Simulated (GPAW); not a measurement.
# SiF (R-3m) in GPAW: notebook

Aim: see how the results for SiF move with the level of theory and the settings. Levels: RPBE, RPBE+D3, RPBE+D3(BJ), RPBE+D3(BJ)+ATM, RPBE+D4. Tasks: relaxation of cell and atoms.

Everything below comes from runs of GPAW 26.7.0. Logs are shortened: lines on timing, memory, paths and dates and some standing lists are left out, and cuts for length are marked. The log counts tension as positive stress, the text compression.

## Step 1: The crystal as given

It takes space group R-3m (No. 166, trigonal). Conventional cell: a = 2.677 Å, b = 2.677 Å, c = 11.695 Å, α = 90.00°, β = 90.00°, γ = 120.00°. Si (site symmetry -3m) has 6 F at 2.49 Å and 6 Si at 2.68 Å as nearest neighbours. F (site symmetry -3m) is surrounded by 6 Si at 2.49 Å and 6 F at 2.68 Å.

The cell was built by a generator and needn't be a form met in nature.

## Step 2: Relaxation of cell and atoms, RPBE

run.py

```python
from ase.filters import FrechetCellFilter
from ase.io import read, write
from ase.optimize import BFGS
from gpaw import GPAW, PW

atoms = read('SiF.xyz')

calc = GPAW(mode=PW(800),
            xc='RPBE',
            kpts={'size': (7, 7, 7), 'gamma': True},
            occupations={'name': 'fermi-dirac', 'width': 0.05},
            nbands=13,
            convergence={'density': 1e-05, 'forces': 0.0001},
            maxiter=150,
            txt='gpaw.txt')
atoms.calc = calc
opt = BFGS(FrechetCellFilter(atoms), trajectory='relax.traj', logfile='-')
done = opt.run(fmax=0.02, steps=60)
calc.write('gs.gpw')
write('result.traj', atoms)
print('Converged:', done)
print('Cell:', atoms.cell.cellpar().round(4))
print('Volume:', round(atoms.get_volume(), 4))
print(atoms.get_scaled_positions().round(5))
```

SiF.xyz

```xyz
2
Lattice="1.3385993048 0.7728406690 3.8983100000 -1.3385993048 0.7728406690 3.8983100000 0.0000000000 -1.5456813379 3.8983100000" Properties=species:S:1:pos:R:3 pbc="T T T"
Si     0.0000000000      0.0000000001      5.8474650000
F      0.0000000000      0.0000000000      0.0000000000
```

Potentials or basis: the program's PAW data sets (release 1.2.1) made for this functional, pw.

Command:

```sh
$ OMP_NUM_THREADS=1 python run.py
```

gpaw.txt:

```text
__  _  _
 | _ |_)|_||  |
 |__||  | ||/\| - 26.7.0

Input parameters:
  mode=PW(ecut=800.0),
  convergence={'density': 1e-05, 'forces': 0.0001},
  kpts=MonkhorstPack(size=(7, 7, 7), gamma=True),
  maxiter=150,
  nbands=13,
  occupations=Occupations(name='fermi-dirac', width=0.05),
  xc=XC(name='RPBE')

Diagonalizing LCAO Hamiltonian
Converting LCAO to pw mode

       Si

       F

Atoms  # Å, Bohr magnetons
|   | symbol |        x |        y |        z |    initial magnetic moments |
|---|--------|----------|----------|----------|-----------------------------|
| 0 |     Si | 0.000000 | 0.000000 | 5.847465 | ( 0.0000,  0.0000,  0.0000) |
| 1 |      F | 0.000000 | 0.000000 | 0.000000 | ( 0.0000,  0.0000,  0.0000) |

Unit cell  # Å
| periodic |         x |         y |        z |  lengths |    angles |
|----------|-----------|-----------|----------|----------|-----------|
|      yes |  1.338599 |  0.772841 | 3.898310 | 4.193561 | 37.229527 |
|      yes | -1.338599 |  0.772841 | 3.898310 | 4.193561 | 37.229527 |
|      yes |  0.000000 | -1.545681 | 3.898310 | 4.193561 | 37.229527 |

Number of symmetries: 12
Symmetry operations  # r_c * U_cc + t_c -> r_c
|    | kind |            matrix            |
|----|------|------------------------------|
|  0 |  E   |  1, 0, 0,  0, 1, 0,  0, 0, 1 |
|  1 |  σ   |  1, 0, 0,  0, 0, 1,  0, 1, 0 |
|  2 |  σ   |  0, 1, 0,  1, 0, 0,  0, 0, 1 |
|  3 |  C3  |  0, 1, 0,  0, 0, 1,  1, 0, 0 |
|  4 |  C3  |  0, 0, 1,  1, 0, 0,  0, 1, 0 |
|  5 |  σ   |  0, 0, 1,  0, 1, 0,  1, 0, 0 |
|  6 |  C2  |  0, 0,-1,  0,-1, 0, -1, 0, 0 |
|  7 |  S6  |  0, 0,-1, -1, 0, 0,  0,-1, 0 |
|  8 |  S6  |  0,-1, 0,  0, 0,-1, -1, 0, 0 |
|  9 |  C2  |  0,-1, 0, -1, 0, 0,  0, 0,-1 |
| 10 |  C2  | -1, 0, 0,  0, 0,-1,  0,-1, 0 |
| 11 |  i   | -1, 0, 0,  0,-1, 0,  0, 0,-1 |
[... 183 lines left out ...]
No gap
No difference between direct/indirect transitions

Stress tensor  # eV/Ang^3
|         x |         y |         z |
|-----------|-----------|-----------|
| -0.008997 |  0.000000 |  0.000000 |
|  0.000000 | -0.008997 |  0.000000 |
|  0.000000 |  0.000000 | -0.013267 |

Forces  # eV/Ang
|        x |       y |        z |
|----------|---------|----------|
| -0.00000 | 0.00000 | -0.00000 |  # Si   0
|  0.00000 | 0.00000 |  0.00000 |  # F    1

Interpolating wave functions to new cell

       Si

       F

Atoms  # Å, Bohr magnetons
|   | symbol |         x |        y |         z |    initial magnetic moments |
|---|--------|-----------|----------|-----------|-----------------------------|
| 0 |     Si | -0.000000 | 0.000000 |  5.854173 | ( 0.0000,  0.0000,  0.0000) |
| 1 |      F |  0.000000 | 0.000000 | -0.000000 | ( 0.0000,  0.0000,  0.0000) |

Unit cell  # Å
| periodic |         x |         y |        z |  lengths |    angles |
|----------|-----------|-----------|----------|----------|-----------|
|      yes |  1.339640 |  0.773442 | 3.902782 | 4.198161 | 37.217221 |
|      yes | -1.339640 |  0.773442 | 3.902782 | 4.198161 | 37.217221 |
|      yes | -0.000000 | -1.546884 | 3.902782 | 4.198161 | 37.217221 |
[... 197 lines left out ...]
No gap
No difference between direct/indirect transitions

Stress tensor  # eV/Ang^3
|         x |         y |         z |
|-----------|-----------|-----------|
| -0.007899 |  0.000000 |  0.000000 |
|  0.000000 | -0.007899 |  0.000000 |
|  0.000000 |  0.000000 | -0.010546 |

Forces  # eV/Ang
|       x |       y |        z |
|---------|---------|----------|
| 0.00000 | 0.00000 | -0.00000 |  # Si   0
| 0.00000 | 0.00000 |  0.00000 |  # F    1

Interpolating wave functions to new cell

       Si

       F

Atoms  # Å, Bohr magnetons
|   | symbol |         x |        y |         z |    initial magnetic moments |
|---|--------|-----------|----------|-----------|-----------------------------|
| 0 |     Si | -0.000000 | 0.000000 |  5.887519 | ( 0.0000,  0.0000,  0.0000) |
| 1 |      F | -0.000000 | 0.000000 | -0.000000 | ( 0.0000,  0.0000,  0.0000) |

Unit cell  # Å
| periodic |         x |         y |        z |  lengths |    angles |
|----------|-----------|-----------|----------|----------|-----------|
|      yes |  1.345345 |  0.776735 | 3.925013 | 4.221255 | 37.169532 |
|      yes | -1.345345 |  0.776735 | 3.925013 | 4.221255 | 37.169532 |
|      yes | -0.000000 | -1.553470 | 3.925013 | 4.221255 | 37.169532 |
[... 150 lines left out ...]
SCF iterations
|iter     | |      energy | eigst |  dens |force |
|---------|-|-------------|-------|-------|------|
|iter:   1| |   -7.984929 | -1.06 |       |      |
|iter:   2| |   -7.978793 | -3.70 | -1.81 |      |
|iter:   3| |   -7.966526 | -2.37 | -1.89 |      |
|iter:   4| |   -7.966507 | -4.79 | -2.58 |      |
|iter:   5| |   -7.966574c| -4.72 | -2.83 |      |
|iter:   6| |   -7.966581c| -6.53 | -3.62 |      |
|iter:   7| |   -7.966582c| -7.45c| -4.35 |      |
|iter:   8| |   -7.966582c| -8.40c| -4.98 |      |
|iter:   9| |   -7.966582c| -9.35c| -5.86c|      |
|iter:  10| |   -7.966582c|-10.18c| -6.37c|-24.96c|

Converged in 10 steps
Energy contributions relative to reference atoms: (reference = -10606.135943)

Energy contributions:
  Kinetic:           7.350629
  Coulomb:          -6.577614
  Zero:              0.087552
  External:          0.000000
  Xc:               -8.822663
  Entropy:          -0.008974
  Spinorbit:         0.000000
  ----------------------------
  Free energy:      -7.971069
  Extrapolated:     -7.966582

dipole moment: (-0.000000, -0.000000, -35.266378)  # |e|*Ang

Fermi level: 6.511
Eigenvalues  # (at kpt = [0.000, 0.000, 0.000])
| band index |      eig [eV] | occ [0-2] |
|------------|---------------|-----------|
|          0 |       -17.352 |     2.000 |
|          1 |        -4.128 |     2.000 |
|          2 |        -0.521 |     2.000 |
|          3 |         3.273 |     2.000 |
|          4 |         3.273 |     2.000 |
|          5 |         9.877 |     0.000 |
|          6 |        14.416 |     0.000 |
|          7 |        17.575 |     0.000 |
|          8 |        17.575 |     0.000 |
|          9 |        19.394 |     0.000 |
|         10 |        19.394 |     0.000 |
|         11 |        24.860 |     0.000 |
|         12 |        24.860 |     0.000 |

No gap
No difference between direct/indirect transitions

Stress tensor  # eV/Ang^3
|         x |         y |        z |
|-----------|-----------|----------|
| -0.002195 |  0.000000 | 0.000000 |
|  0.000000 | -0.002195 | 0.000000 |
| -0.000000 |  0.000000 | 0.002539 |

Forces  # eV/Ang
|       x |        y |       z |
|---------|----------|---------|
| 0.00000 | -0.00000 | 0.00000 |  # Si   0
| 0.00000 |  0.00000 | 0.00000 |  # F    1

Interpolating wave functions to new cell

       Si

       F

Atoms  # Å, Bohr magnetons
|   | symbol |         x |        y |         z |    initial magnetic moments |
|---|--------|-----------|----------|-----------|-----------------------------|
| 0 |     Si | -0.000000 | 0.000000 |  5.887552 | ( 0.0000,  0.0000,  0.0000) |
| 1 |      F | -0.000000 | 0.000000 | -0.000000 | ( 0.0000,  0.0000,  0.0000) |

Unit cell  # Å
| periodic |         x |         y |        z |  lengths |    angles |
|----------|-----------|-----------|----------|----------|-----------|
|      yes |  1.345845 |  0.777024 | 3.925035 | 4.221489 | 37.181736 |
|      yes | -1.345845 |  0.777024 | 3.925035 | 4.221489 | 37.181736 |
|      yes | -0.000000 | -1.554048 | 3.925035 | 4.221489 | 37.181736 |
[... 197 lines left out ...]
No gap
No difference between direct/indirect transitions

Stress tensor  # eV/Ang^3
|         x |         y |         z |
|-----------|-----------|-----------|
| -0.001750 |  0.000000 | -0.000000 |
|  0.000000 | -0.001750 |  0.000000 |
|  0.000000 |  0.000000 |  0.002602 |

Forces  # eV/Ang
|       x |       y |        z |
|---------|---------|----------|
| 0.00000 | 0.00000 |  0.00000 |  # Si   0
| 0.00000 | 0.00000 | -0.00000 |  # F    1

Interpolating wave functions to new cell

       Si

       F

Atoms  # Å, Bohr magnetons
|   | symbol |         x |        y |         z |    initial magnetic moments |
|---|--------|-----------|----------|-----------|-----------------------------|
| 0 |     Si | -0.000000 | 0.000000 |  5.882862 | ( 0.0000,  0.0000,  0.0000) |
| 1 |      F | -0.000000 | 0.000000 | -0.000000 | ( 0.0000,  0.0000,  0.0000) |

Unit cell  # Å
| periodic |         x |         y |        z |  lengths |    angles |
|----------|-----------|-----------|----------|----------|-----------|
|      yes |  1.347882 |  0.778200 | 3.921908 | 4.219448 | 37.258738 |
|      yes | -1.347882 |  0.778200 | 3.921908 | 4.219448 | 37.258738 |
|      yes | -0.000000 | -1.556400 | 3.921908 | 4.219448 | 37.258738 |
[... 180 lines left out ...]
Fermi level: 6.487
Eigenvalues  # (at kpt = [0.000, 0.000, 0.000])
| band index |      eig [eV] | occ [0-2] |
|------------|---------------|-----------|
|          0 |       -17.376 |     2.000 |
|          1 |        -4.122 |     2.000 |
|          2 |        -0.532 |     2.000 |
|          3 |         3.228 |     2.000 |
|          4 |         3.228 |     2.000 |
|          5 |         9.855 |     0.000 |
|          6 |        14.370 |     0.000 |
|          7 |        17.477 |     0.000 |
|          8 |        17.477 |     0.000 |
|          9 |        19.336 |     0.000 |
|         10 |        19.336 |     0.000 |
|         11 |        24.769 |     0.000 |
|         12 |        24.769 |     0.000 |

No gap
No difference between direct/indirect transitions

Stress tensor  # eV/Ang^3
|         x |         y |        z |
|-----------|-----------|----------|
| -0.000020 |  0.000000 | 0.000000 |
| -0.000000 | -0.000020 | 0.000000 |
|  0.000000 |  0.000000 | 0.001129 |

Forces  # eV/Ang
|        x |       y |       z |
|----------|---------|---------|
| -0.00000 | 0.00000 | 0.00000 |  # Si   0
|  0.00000 | 0.00000 | 0.00000 |  # F    1

# Writing to gs.gpw (mode='')
```

It took 2 min on 1 thread of Arm Neoverse V1, shared host; peak memory 0.24 GiB.

Results:

```yaml
Free_energy: -7.9718 eV
Relaxed_volume: 12.34 Å³/atom
Relaxed_cell: a = 4.219 Å, b = 4.219 Å, c = 4.219 Å, α = 37.26°, β = 37.26°, γ = 37.26°
Space_group_after_relaxing_to_0.05_Å: R-3m (No. 166)
Energy_gained_by_relaxing: 3.1 meV/atom
Ionic_steps: 5
Pressure_after_relaxing: -0.1 GPa
Band_gap_on_the_k_mesh: none (metal or under the smearing width)
```

Step by step:
```csv
step,energy change (eV),largest force (eV/Å),pressure (GPa),volume (Å³)
1,0.0000,0.0000,1.67,24.20
2,-0.0012,0.0000,1.41,24.26
3,-0.0055,0.0000,0.10,24.61
4,-0.0056,0.0000,0.05,24.63
5,-0.0062,0.0000,-0.06,24.68
```

Final structure:
```yaml
crystal:
  lattice:
    - [1.34788, 0.77820, 3.92191]
    - [-1.34788, 0.77820, 3.92191]
    - [0.00000, -1.55640, 3.92191]
  atoms:
    - { symbol: Si, position: [0.50000, 0.50000, 0.50000] }
    - { symbol: F, position: [0.00000, 0.00000, 0.00000] }
```

Caveat: the k mesh is coarse (spacing up to 0.39 Å⁻¹), so the values aren't converged; the real-space grid changes only in steps as the cell moves; an odd number of electrons without spin polarisation forces a metal; a magnetic or distorted state may lie lower; the program warned that so skewed a cell can give wrong results.

## Step 3: Relaxation of cell and atoms, RPBE+D3

Changes to run.py since step 2:

```diff
@@ -1 +1,2 @@
+from ase.calculators.mixing import SumCalculator
 from ase.filters import FrechetCellFilter
@@ -3,2 +4,3 @@
 from ase.optimize import BFGS
+from dftd3.ase import DFTD3
 from gpaw import GPAW, PW
@@ -15,3 +17,3 @@
             txt='gpaw.txt')
-atoms.calc = calc
+atoms.calc = SumCalculator([calc, DFTD3(method='rpbe', damping='d3zero')])
 opt = BFGS(FrechetCellFilter(atoms), trajectory='relax.traj', logfile='-')
```

SiF.xyz is that of step 2.

Potentials or basis: the program's PAW data sets (release 1.2.1) made for this functional, pw.

Command:

```sh
$ OMP_NUM_THREADS=1 python run.py
```

Run time: 96 s. Hardware: 1 thread of Arm Neoverse V1, shared host; peak memory 0.23 GiB.

It converged, with:

| Quantity | Value |
| --- | --- |
| Free energy | -8.3714 eV |
| Relaxed volume | 11.90 Å³/atom |
| Relaxed cell | a = 4.196 Å, b = 4.196 Å, c = 4.196 Å, α = 36.86°, β = 36.86°, γ = 36.86° |
| Space group after relaxing (to 0.05 Å) | R-3m (No. 166) |
| Energy gained by relaxing | 0.0 meV/atom |
| Ionic steps | 4 |
| Pressure after relaxing | -0.1 GPa |
| Band gap on the k mesh | none (metal or under the smearing width) |
| Dispersion energy per atom | -0.208 eV |

Stress tensor (GPa, compression positive):
```
-0.03  0.00  0.00
 0.00 -0.03  0.00
 0.00  0.00 -0.20
```

Final structure:
```cif
data_structure
_symmetry_space_group_name_H-M 'P 1'
_symmetry_Int_Tables_number 1
_cell_length_a 4.1958
_cell_length_b 4.1958
_cell_length_c 4.1958
_cell_angle_alpha 36.856
_cell_angle_beta 36.856
_cell_angle_gamma 36.856
_cell_volume 23.81
loop_
_atom_site_label
_atom_site_type_symbol
_atom_site_fract_x
_atom_site_fract_y
_atom_site_fract_z
_atom_site_occupancy
Si1 Si 0.50000 0.50000 0.50000 1
F1 F 0.00000 0.00000 0.00000 1
```

Levels at points of the mesh, in eV from the Fermi level:
| k point | band 1 | band 2 | band 3 | band 4 | band 5 | band 6 | band 7 | band 8 | band 9 |
| --- | --- | --- | --- | --- | --- | --- | --- | --- | --- |
| (0.00, 0.00, 0.00) | -24.09 | -10.88 | -7.31 | -3.29 | -3.29 | 3.40 | 7.98 | 11.60 | 11.60 |

Caveat: the k mesh is coarse (spacing up to 0.39 Å⁻¹), so the values aren't converged; the real-space grid changes only in steps as the cell moves; an odd number of electrons without spin polarisation forces a metal; a magnetic or distorted state may lie lower; pairwise dispersion overbinds metals, which lowers pressure and volume; the program warned that so skewed a cell can give wrong results.

(Part 1 of 2 ends here.)
